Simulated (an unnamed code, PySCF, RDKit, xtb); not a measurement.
**C4H2F2Hf: ranking a sample of isomers**

Which of a sample of isomers of C4H2F2Hf is the most stable in the gas at 298.15 K, and what are its properties? The sample is small against all isomers, and the most stable one of this formula need not be in it. One structure proposed beforehand is put among the starts (marked given), to see whether the search confirms or beats it.

Plan: many cheap relaxations first (GFN2-xTB), then density-functional screening, relaxation at PBE0-D4/def2-SVP, vibrations (at GFN2-xTB) and a final energy. The numbers are computed, not measured.

1 further run of the same task is left out (set aside as unsound or not needed).

## (1) Candidates

Isomers were drawn by moving bonds and hydrogen atoms under normal valences; this is a sample, not all of them. O–O, O–halogen and N–halogen bonds and N–N–N chains are not drawn. That gives 1 candidate.

| label | SMILES | spin |
| --- | --- | --- |
| c142 | C#[C][Hf]([F])([F])[C]#C | singlet |

Candidates are built by distance geometry, with a force field where one applies, in up to four conformers (letters a to d). 6 more come from a given structure, shaken or with two atoms exchanged.

## (2) First filter: tight binding

All 9 starts are relaxed the same way. One of them, c409 (given structure shaken), in full:

start.xyz

```xyz
9
c409
C     -0.390893    -2.831866    -1.067127
C     -0.832217    -1.980300    -0.770949
C      0.809772     1.767240     0.308555
C      1.843958     2.254015     0.052949
F     -1.799538    -0.564627     2.361976
F     -2.446781     0.729700    -0.348433
Hf    -0.532776    -0.464259     0.467763
H     -0.844433    -3.747659    -1.690447
H      2.483356     3.528193    -0.114543
```

Started as:

```bash
$ xtb start.xyz --gfn 2 --opt
```

Standard output, shortened:

```text
* xtb version 6.7.1
[...]
          :  # basis functions                  36          :
[...]
          :  # electrons                        36          :
[...]
          :  Hamiltonian                  GFN2-xTB          :
[...]
          :  net charge                          0          :
          :  unpaired electrons                  0          :
[...]
   *** convergence criteria satisfied after 29 iterations ***
[...]
   *** GEOMETRY OPTIMIZATION CONVERGED AFTER 30 ITERATIONS ***
[...]
   *** convergence criteria satisfied after 3 iterations ***
[...]
         ::                     SUMMARY                     ::
         :::::::::::::::::::::::::::::::::::::::::::::::::::::
         :: total energy             -20.571562679665 Eh    ::
         :: gradient norm              0.000715025657 Eh/a0 ::
         :: HOMO-LUMO gap              4.435318857172 eV    ::
         ::.................................................::
         :: SCC energy               -20.846797501693 Eh    ::
         :: -> isotropic ES           -0.011607087031 Eh    ::
         :: -> anisotropic ES         -0.008270382049 Eh    ::
         :: -> anisotropic XC          0.011096488979 Eh    ::
         :: -> dispersion             -0.004457288507 Eh    ::
         :: repulsion energy           0.275234822028 Eh    ::
         :: add. restraining           0.000000000000 Eh    ::
         :: total charge              -0.000000000000 e     ::
         :::::::::::::::::::::::::::::::::::::::::::::::::::::
[...]
        18        2.0000           -0.4277992             -11.6410 (HOMO)
        19                         -0.2648042              -7.2057 (LUMO)
[...]
     #   Z          covCN         q      C6AA      α(0)
     1   6          1.920    -0.062    32.791     9.248
     2   6          1.781    -0.165    35.966     9.694
     3   6          1.781    -0.165    35.966     9.694
     4   6          1.919    -0.062    32.790     9.248
     5   9          0.637    -0.447    14.166     4.442
     6   9          0.637    -0.447    14.166     4.441
     7  72          2.897     1.175   129.540    24.504
     8   1          0.928     0.087     1.904     2.158
     9   1          0.927     0.087     1.904     2.157
[...]
     #   Z sym  total        # sym  WBO       # sym  WBO       # sym  WBO
 ---------------------------------------------------------------------------
     1   6      3.971 --     2      2.913     8      0.956
     2   6      3.937 --     1      2.913     7      0.818
     3   6      3.937 --     4      2.913     7      0.819
     4   6      3.971 --     3      2.913     9      0.956
     5   9      0.949 --     7      0.772
     6   9      0.949 --     7      0.772
     7  72      3.366 --     3      0.819     2      0.818     6      0.772
                             5      0.772
     8   1      0.987 --     1      0.956
     9   1      0.987 --     4      0.956
 ---------------------------------------------------------------------------
[...]
molecular dipole:
                 x           y           z       tot (Debye)
 q only:        1.420      -0.365      -0.891
   full:        1.182      -0.304      -0.741       3.630
molecular quadrupole (traceless):
[...]
          | TOTAL ENERGY              -20.571562679665 Eh   |
          | GRADIENT NORM               0.000715025657 Eh/α |
          | HOMO-LUMO GAP               4.435318857172 eV   |
           -------------------------------------------------
[...]
```

Hardware: 2 threads of Arm Neoverse V2, shared host.

## (3) The minima found

9 of the 9 relaxations converged; 6 ended on a minimum already found. 3 distinct structures remain:

| label | start | SMILES after | spin | energy (kcal/mol) |
| --- | --- | --- | --- | --- |
| c183 | altered | [CH][C][C][C][HfH]([F])[F] ‡ | singlet | 0.0 |
| c142c | drawn | C#[C][Hf]([F])([F])[C]#C | singlet | 21.1 |
| c449 | altered | C#[C][Hf]([F])([F])[C]#C | triplet | 116.0 |

‡ marks the bonded skeleton alone, with all bonds drawn single: no Lewis structure was assigned that passes a check against the bond lengths.

GFN2-xTB has no spin polarisation, so it can't rank spin states and is rough for open shells.

## (4) Second filter: single points

A choice of the minima (the low ones first, few conformers of a pattern, up to a cap) and the lowest that fell apart get a single point at r2SCAN-D4/def2-SVP on the tight-binding geometry. The lowest singlets are also tried as triplets at the same geometry (label ending in t). The first, c142c:

input.yaml

```yaml
crystal:
  periodic: [false, false, false]
  atoms:
    - {symbol: C, position_ang: [-2.853998, 1.600960, 0.105149]}
    - {symbol: C, position_ang: [-1.967361, 0.795713, -0.059135]}
    - {symbol: C, position_ang: [1.734666, -0.186858, -0.697516]}
    - {symbol: C, position_ang: [2.900857, 0.071472, -0.884385]}
    - {symbol: F, position_ang: [-0.449158, -1.918696, 1.110436]}
    - {symbol: F, position_ang: [-0.931814, -1.848190, -1.781128]}
    - {symbol: Hf, position_ang: [-0.380923, -0.706090, -0.358403]}
    - {symbol: H, position_ang: [-3.633294, 2.299355, 0.250583]}
    - {symbol: H, position_ang: [3.921021, 0.290193, -1.050494]}
basis:
  gaussian: {orbitals: def2-SVP}
hamiltonian: {xc: r2scan, dispersion: d4}
scf: {lower_state_search: "off"}
output: {orbitals: {seedname: orbitals}}
```

Started as:

```bash
$ dft run input.yaml --threads 2 --pin off --max-ram 6090MiB --events-out events.jsonl --progress --plain --runs-dir runs
```

Standard output, shortened:

```text
Warning: RAYON_NUM_THREADS=2 ignored (pool sized by the plan → 2); use --threads N
Functional definition: r2SCAN
  name "r2SCAN"
[...]
1358 factors; their error is unknown
[...]
mean field -10910.50146610 eV, -400.9535334758 hartree, gradient 7.3e-6 eV, S^2 0.000000; 0 other end points of the search recorded, 0 dependent functions left out
reference -10910.50149126 eV, -400.9535344002 hartree; 28, 28 occupied and 98, 98 virtual orbitals, 1358 factors
Total energy: -10910.54786910 eV, -400.9552387546 hartree
Checks for a lower state left out: stability, starts, cluster_reference, orbital_swaps, neighbouring_geometries, increment
```

It took 3.6 s on 2 threads of Arm Neoverse V2, shared host; peak memory 0.15 GiB.

Relative energies in kcal/mol, each column from its lowest structure that stays in one piece:

| label | SMILES | spin | GFN2-xTB | r2SCAN-D4/def2-SVP |
| --- | --- | --- | --- | --- |
| c142c | C#[C][Hf]([F])([F])[C]#C | singlet | 21.1 | 0.0 |
| c183 | [CH][C][C][C][HfH]([F])[F] ‡ | singlet | 0.0 | 10.9 |
| c449 | C#[C][Hf]([F])([F])[C]#C | triplet | 116.0 | 82.2 |
| c183t | [CH][C][C][C][HfH]([F])[F] ‡ | triplet | – | 88.0 |

‡ marks the bonded skeleton alone, with all bonds drawn single: no Lewis structure was assigned that passes a check against the bond lengths.

## (5) Refinement at PBE0-D4/def2-SVP

3 candidates are relaxed at PBE0-D4/def2-SVP (chosen among the lowest in one piece, with other spins of them). The first, c142c:

input.yaml

```yaml
basis:
  gaussian: {orbitals: def2-SVP}
crystal:
  periodic: [false, false, false]
  atoms:
    - symbol: C
      position_ang: [-2.853998, 1.600960, 0.105149]
    - symbol: C
      position_ang: [-1.967361, 0.795713, -0.059135]
    - symbol: C
      position_ang: [1.734666, -0.186858, -0.697516]
    - symbol: C
      position_ang: [2.900857, 0.071472, -0.884385]
    - symbol: F
      position_ang: [-0.449158, -1.918696, 1.110436]
    - symbol: F
      position_ang: [-0.931814, -1.848190, -1.781128]
    - symbol: Hf
      position_ang: [-0.380923, -0.706090, -0.358403]
    - symbol: H
      position_ang: [-3.633294, 2.299355, 0.250583]
    - symbol: H
      position_ang: [3.921021, 0.290193, -1.050494]
hamiltonian: {xc: pbe0, dispersion: d4}
relax: {f_tol: 0.006}
scf: {lower_state_search: "off"}
```

Started as:

```bash
$ dft run input.yaml --threads 2 --pin off --max-ram 6090MiB --events-out events.jsonl --progress --plain --runs-dir runs
```

Standard output, shortened:

```text
Warning: RAYON_NUM_THREADS=2 ignored (pool sized by the plan → 2); use --threads N
[...]
Functional definition: PBE0
  name "PBE0"
[...]
1385 factors; integrals over basis functions are off by at most 3.3e-4 eV
[...]
mean field -10903.88087386 eV, -400.7102311986 hartree, gradient 5.7e-6 eV, S^2 0.000000; 0 other end points of the search recorded, 0 dependent functions left out
[...]
reference -10903.88092882 eV, -400.7102332181 hartree; 28, 28 occupied and 98, 98 virtual orbitals, 1385 factors
relax step   1: F+E_penalty+E_count = -10904.03649690 eV  Δ(F+E_penalty+E_count) = +0.000e0 eV  max|allowed force component| = 2.092e0 eV/Å  Δτ_max = 0.0000 Å  (17 SCF iters, accepted)
[...]
relax step   3: F+E_penalty+E_count = -10904.20553910 eV  Δ(F+E_penalty+E_count) = -8.475e-3 eV  max|allowed force component| = 2.052e-1 eV/Å  Δτ_max = 0.0638 Å  (22 SCF iters, accepted)
[...]
Atom 0 at    -2.582321     1.633337     0.061619 Å, force     0.000826    -0.000355    -0.000213 eV/Å
Atom 1 at    -1.818627     0.685581    -0.087561 Å, force    -0.000463     0.000842     0.000132 eV/Å
Atom 2 at     1.551245    -0.210341    -0.668006 Å, force     0.000827     0.000517    -0.000164 eV/Å
Atom 3 at     2.680298     0.234226    -0.844998 Å, force    -0.000896     0.000099     0.000240 eV/Å
Atom 4 at    -0.471920    -2.063756     1.210974 Å, force     0.000035     0.000020     0.000032 eV/Å
Atom 5 at    -0.984236    -1.991219    -1.875744 Å, force    -0.000017     0.000046    -0.000038 eV/Å
Atom 6 at    -0.454944    -0.986613    -0.353258 Å, force    -0.000310    -0.001174     0.000036 eV/Å
Atom 7 at    -3.250507     2.468387     0.192259 Å, force    -0.000470     0.000131     0.000101 eV/Å
Atom 8 at     3.671008     0.628256    -1.000178 Å, force     0.000468    -0.000126    -0.000125 eV/Å
Dipole moment:     0.104381     0.397783    -0.007957 e Å
Checks for a lower state left out: stability, starts, cluster_reference, orbital_swaps, neighbouring_geometries, increment
```

Run time: 32 s. Hardware: 2 threads of Arm Neoverse V2, shared host; peak memory 0.27 GiB.

Energy change by step (eV): 0.0000, -0.1606, -0.1690, -0.1721, -0.1731, -0.1574, -0.1733, -0.1734, -0.1734.

After the run. Bond lengths: C1–C2 1.226 Å, C3–C4 1.226 Å, C2–Hf7 2.174 Å, C3–Hf7 2.174 Å, F5–Hf7 1.899 Å, F6–Hf7 1.899 Å, C1–H8 1.077 Å, C4–H9 1.077 Å. Angles: C1–C2–Hf7 179.7°, C4–C3–Hf7 179.7°, C2–Hf7–C3 108.8°, C2–Hf7–F5 109.3°, C2–Hf7–F6 109.3°, C3–Hf7–F5 109.3°, C3–Hf7–F6 109.3°, F5–Hf7–F6 111.0°, C2–C1–H8 179.8°, C3–C4–H9 179.8°.

## (6) Ranking at PBE0-D4/def2-SVP

| label | spin | r2SCAN-D4/def2-SVP (kcal/mol) | PBE0-D4/def2-SVP, relaxed (kcal/mol) | time | note |
| --- | --- | --- | --- | --- | --- |
| c142c | singlet | 0.0 | 0.0 | 32 s |  |
| c183 | singlet | 10.9 | 9.3 | 31 s |  |
| c449 | triplet | 82.2 | 64.9 | 2.4 min | rearranged to [CH][C]1[C]([CH])[Hf]1([F])[F] ‡ |

‡ marks the bonded skeleton alone, with all bonds drawn single: no Lewis structure was assigned that passes a check against the bond lengths.

c142c: Bond lengths: C1–C2 1.226 Å, C3–C4 1.226 Å, C2–Hf7 2.174 Å, C3–Hf7 2.174 Å, F5–Hf7 1.899 Å, F6–Hf7 1.899 Å, C1–H8 1.077 Å, C4–H9 1.077 Å. Angles: C1–C2–Hf7 179.7°, C4–C3–Hf7 179.7°, C2–Hf7–C3 108.8°, C2–Hf7–F5 109.3°, C2–Hf7–F6 109.3°, C3–Hf7–F5 109.3°, C3–Hf7–F6 109.3°, F5–Hf7–F6 111.0°, C2–C1–H8 179.8°, C3–C4–H9 179.8°.

c183: Bond lengths: C1–C2 1.236 Å, C1–C3 1.367 Å, C3–C4 1.218 Å, C2–Hf7 2.176 Å, F5–Hf7 1.898 Å, F6–Hf7 1.898 Å, Hf7–H8 1.838 Å, C4–H9 1.075 Å. Angles: C1–C2–Hf7 179.5°, C2–C1–C3 179.9°, C1–C3–C4 179.9°, C2–Hf7–F5 111.5°, C2–Hf7–F6 111.5°, F5–Hf7–F6 113.1°, C3–C4–H9 179.9°, C2–Hf7–H8 107.9°, F5–Hf7–H8 106.2°, F6–Hf7–H8 106.2°.

c449: Bond lengths: C1–C2 1.262 Å, C3–C4 1.262 Å, C2–Hf7 2.195 Å, C3–Hf7 2.195 Å, F5–Hf7 1.915 Å, F6–Hf7 1.915 Å, C1–H8 1.077 Å, C4–H9 1.077 Å. Angles: C1–C2–Hf7 165.9°, C4–C3–Hf7 165.9°, C2–Hf7–C3 44.7°, C2–Hf7–F5 117.3°, C2–Hf7–F6 117.3°, C3–Hf7–F5 117.3°, C3–Hf7–F6 117.3°, F5–Hf7–F6 120.5°, C2–C1–H8 176.3°, C3–C4–H9 176.4°. A long bond or contact: C2–C3 1.670 Å.

## (7) Vibrations and thermal terms

The lowest few in one piece go on as finalists. In this search the thermal terms come from GFN2-xTB at its own nearest minimum. The first, c142c:

start.xyz

```xyz
9
c142c
C     -2.582321     1.633337     0.061619
C     -1.818627     0.685581    -0.087561
C      1.551245    -0.210341    -0.668006
C      2.680298     0.234226    -0.844998
F     -0.471920    -2.063756     1.210974
F     -0.984236    -1.991219    -1.875744
Hf    -0.454944    -0.986613    -0.353258
H     -3.250507     2.468387     0.192259
H      3.671008     0.628256    -1.000178
```

Started as:

```bash
$ xtb start.xyz --gfn 2 --ohess tight
```

Standard output, shortened:

```text
* xtb version 6.7.1
[...]
          :  # basis functions                  36          :
[...]
          :  # electrons                        36          :
[...]
          :  Hamiltonian                  GFN2-xTB          :
[...]
          :  net charge                          0          :
          :  unpaired electrons                  0          :
[...]
   *** convergence criteria satisfied after 23 iterations ***
[...]
   *** GEOMETRY OPTIMIZATION CONVERGED AFTER 23 ITERATIONS ***
[...]
   *** convergence criteria satisfied after 3 iterations ***
[...]
         ::                     SUMMARY                     ::
         :::::::::::::::::::::::::::::::::::::::::::::::::::::
         :: total energy             -20.571566859348 Eh    ::
         :: gradient norm              0.000684824415 Eh/a0 ::
         :: HOMO-LUMO gap              4.435677495069 eV    ::
         ::.................................................::
         :: SCC energy               -20.846748645609 Eh    ::
         :: -> isotropic ES           -0.011583873339 Eh    ::
         :: -> anisotropic ES         -0.008288676705 Eh    ::
         :: -> anisotropic XC          0.011113246930 Eh    ::
         :: -> dispersion             -0.004456950301 Eh    ::
         :: repulsion energy           0.275181786260 Eh    ::
         :: add. restraining           0.000000000000 Eh    ::
         :: total charge              -0.000000000000 e     ::
         :::::::::::::::::::::::::::::::::::::::::::::::::::::
[...]
        18        2.0000           -0.4277753             -11.6404 (HOMO)
        19                         -0.2647671              -7.2047 (LUMO)
[...]
molecular dipole:
                 x           y           z       tot (Debye)
 q only:        0.441       1.660      -0.034
   full:        0.371       1.381      -0.028       3.636
molecular quadrupole (traceless):
[...]
          | TOTAL ENERGY              -20.571566859360 Eh   |
          | TOTAL ENTHALPY            -20.522353117981 Eh   |
          | TOTAL FREE ENERGY         -20.570965775864 Eh   |
          | GRADIENT NORM               0.000684778387 Eh/α |
[...]
```

## (8) Zero-point energy and free-energy terms

As xtb prints them, at 298.15 K, with its own treatment of low modes:

| label | SMILES | spin | lowest mode (cm⁻¹) | zero-point (kcal/mol) | G − E (kcal/mol) |
| --- | --- | --- | --- | --- | --- |
| c142c | C#[C][Hf]([F])([F])[C]#C | singlet | 43 | 23.6 | 0.4 |
| c183 | [CH][C][C][C][HfH]([F])[F] ‡ | singlet | 43 | 21.9 | -1.3 |
| c449 | [CH][C]1[C]([CH])[Hf]1([F])[F] ‡ | triplet | 64 | 24.0 | 1.0 |

‡ marks the bonded skeleton alone, with all bonds drawn single: no Lewis structure was assigned that passes a check against the bond lengths.

## (9) Energies at the top level

Single points at CCSD(T)/def2-SVP on the refined geometries decide the order.

c142c, CCSD(T)/def2-SVP:

input.yaml

```yaml
crystal:
  periodic: [false, false, false]
  atoms:
    - {symbol: C, position_ang: [-2.582321, 1.633337, 0.061619]}
    - {symbol: C, position_ang: [-1.818627, 0.685581, -0.087561]}
    - {symbol: C, position_ang: [1.551245, -0.210341, -0.668006]}
    - {symbol: C, position_ang: [2.680298, 0.234226, -0.844998]}
    - {symbol: F, position_ang: [-0.471920, -2.063756, 1.210974]}
    - {symbol: F, position_ang: [-0.984236, -1.991219, -1.875744]}
    - {symbol: Hf, position_ang: [-0.454944, -0.986613, -0.353258]}
    - {symbol: H, position_ang: [-3.250507, 2.468387, 0.192259]}
    - {symbol: H, position_ang: [3.671008, 0.628256, -1.000178]}
basis:
  gaussian:
    orbitals: def2-SVP
correlation:
  method: ccsd_t
  frozen_orbitals: {C: 1, F: 1, H: 0, Hf: 0}
```

Started as:

```bash
$ dft run input.yaml --threads 2 --pin off --max-ram 6090MiB --events-out events.jsonl --progress --plain --runs-dir runs
```

Standard output, shortened:

```text
Warning: RAYON_NUM_THREADS=2 ignored (pool sized by the plan → 2); use --threads N
Functional definition: HF
  name "HF"
[...]
1262 factors; integrals over basis functions are off by at most 1.3e-3 eV
[...]
mean field -10851.40418022 eV, -398.7817482773 hartree, gradient 1.5e-6 eV, S^2 0.000000; 0 other end points of the search recorded, 0 dependent functions left out
6 core orbitals not correlated: weight in the atoms' cores, before any rotation towards them, 1.000 or more for the frozen orbitals, at most 0.000 for the correlated occupied ones
reference -10851.40418022 eV, -398.7817482773 hartree; 22, 22 occupied and 98, 98 virtual orbitals, 1262 factors
second order -29.56504742 eV of doubles, -0.00000000 eV of singles
cycle   1  -28.86000042 eV  change    7.1e-1 eV  update   1.8e-1
[...]
cycle  10  -30.02265688 eV  change   -3.6e-5 eV  update   1.5e-5
perturbative correction -1.12030593 eV, -0.0411704836 hartree
Total energy: -10882.54714304 eV, -399.9262310513 hartree
```

It took 50 s on 2 threads of Arm Neoverse V2, shared host; peak memory 0.96 GiB.

## (10) c142c at MP2/def2-TZVPP

input.yaml, as its differences from that of step 9:

```diff
@@ -14,5 +14,5 @@
   gaussian:
-    orbitals: def2-SVP
+    orbitals: def2-TZVPP
 correlation:
-  method: ccsd_t
+  method: mp2
   frozen_orbitals: {C: 1, F: 1, H: 0, Hf: 0}
```

Started as:

```bash
$ dft run input.yaml --threads 2 --pin off --max-ram 6090MiB --events-out events.jsonl --progress --plain --runs-dir runs
```

Standard output:

```text
Warning: RAYON_NUM_THREADS=2 ignored (pool sized by the plan → 2); use --threads N
[... 2 set-up lines as earlier in the session ...]
  exchange = exact_x
  correlation = 0
1709 factors; integrals over basis functions are off by at most 9.2e-4 eV
mean field evaluation 1: about -10856.3590 eV, gradient 5.8e1 eV
mean field evaluation 2: about -10856.7204 eV, gradient 5.8e1 eV
mean field evaluation 4: about -10863.5427 eV, gradient 5.3e0 eV
mean field evaluation 8: about -10863.6502 eV, gradient 7.1e-1 eV
mean field evaluation 16: about -10863.6517 eV, gradient 2.0e-6 eV
mean field -10863.65168803 eV, -399.2318358877 hartree, gradient 2.0e-6 eV, S^2 0.000000; 0 other end points of the search recorded, 0 dependent functions left out
6 core orbitals not correlated: weight in the atoms' cores, before any rotation towards them, 1.000 or more for the frozen orbitals, at most 0.000 for the correlated occupied ones
reference -10863.65168803 eV, -399.2318358877 hartree; 22, 22 occupied and 242, 242 virtual orbitals, 1709 factors
second order -38.35953781 eV of doubles, -0.00000000 eV of singles
Total energy: -10902.01122584 eV, -400.6415229012 hartree
```

It took 11 s on 2 threads of Arm Neoverse V2, shared host; peak memory 0.69 GiB.

[end of part 1 of 2]
